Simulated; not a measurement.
# Monolayer of AlN, 2 atoms, biaxial strain -2.0 %

Aim: the perfect cell at several levels of theory (PBEsol, HSE06 and r²SCAN), as the reference that defects and stacks are counted from.

All numbers are computed with an electronic-structure code (PAW, plane waves).

## 1. Starting point

2 atoms (1 Al, 1 N); a = 3.051 Å, b = 3.051 Å, c = 15.000 Å, α = 90.00°, β = 90.00°, γ = 120.00°.

Steps to follow: (2) PBEsol relaxation at a 9×9×1 mesh, on 7 threads of Arm Neoverse-V2; (3) HSE06 single point at a 6×6×1 mesh, on 7 threads of Arm Neoverse-V2; (4) r²SCAN single point at a 6×6×1 mesh, on 7 threads of Arm Neoverse-V2.

## 2. Relaxation of the positions (PBEsol)

File in.yaml:

```yaml
crystal:
  lattice:
    - [3.051438, 0.000000, 0.000000]
    - [-1.525719, 2.642623, 0.000000]
    - [0.000000, 0.000000, 15.000000]
  atoms:
    - { symbol: Al, position: [0.333333, 0.666667, 0.500000] }
    - { symbol: N, position: [0.666667, 0.333333, 0.500000] }
kpoints:
  mp_grid: { grid: [9, 9, 1] }
hamiltonian:
  xc: pbesol
scf:
  occupations: { method: fermi_dirac, width: 0.01 }
relax:
  f_tol: 0.03
  max_steps: 80
  escape_saddle: false
  adjacent_minimum: "off"
output:
  forces: true
  eigenvalues: true
  populations: true
```

Run with:

```console
$ dft run in.yaml --threads 7 --pin off --max-ram 13300MiB --runs-dir r --events-out ev --progress --plain
```

The runs that follow: Single point with HSE06; r²SCAN on the same atoms.

**Question.** What will these runs give? Wanted: for each run, top filled to lowest empty; top filled below vacuum; energy.

**Answer**, as computed:

```
 level                   time  top filled to lowest empty (eV)  top filled below vacuum (eV)  energy (eV/atom)
 HSE06  3.7 s (7 CPU threads)                             4.20                          6.08         -461.7804
r²SCAN  0.7 s (7 CPU threads)                             3.60                          5.56         -463.6337
```

**What this shows.** At the same k points, r²SCAN gives a spacing 0.60 eV smaller than the 4.20 eV of HSE06.
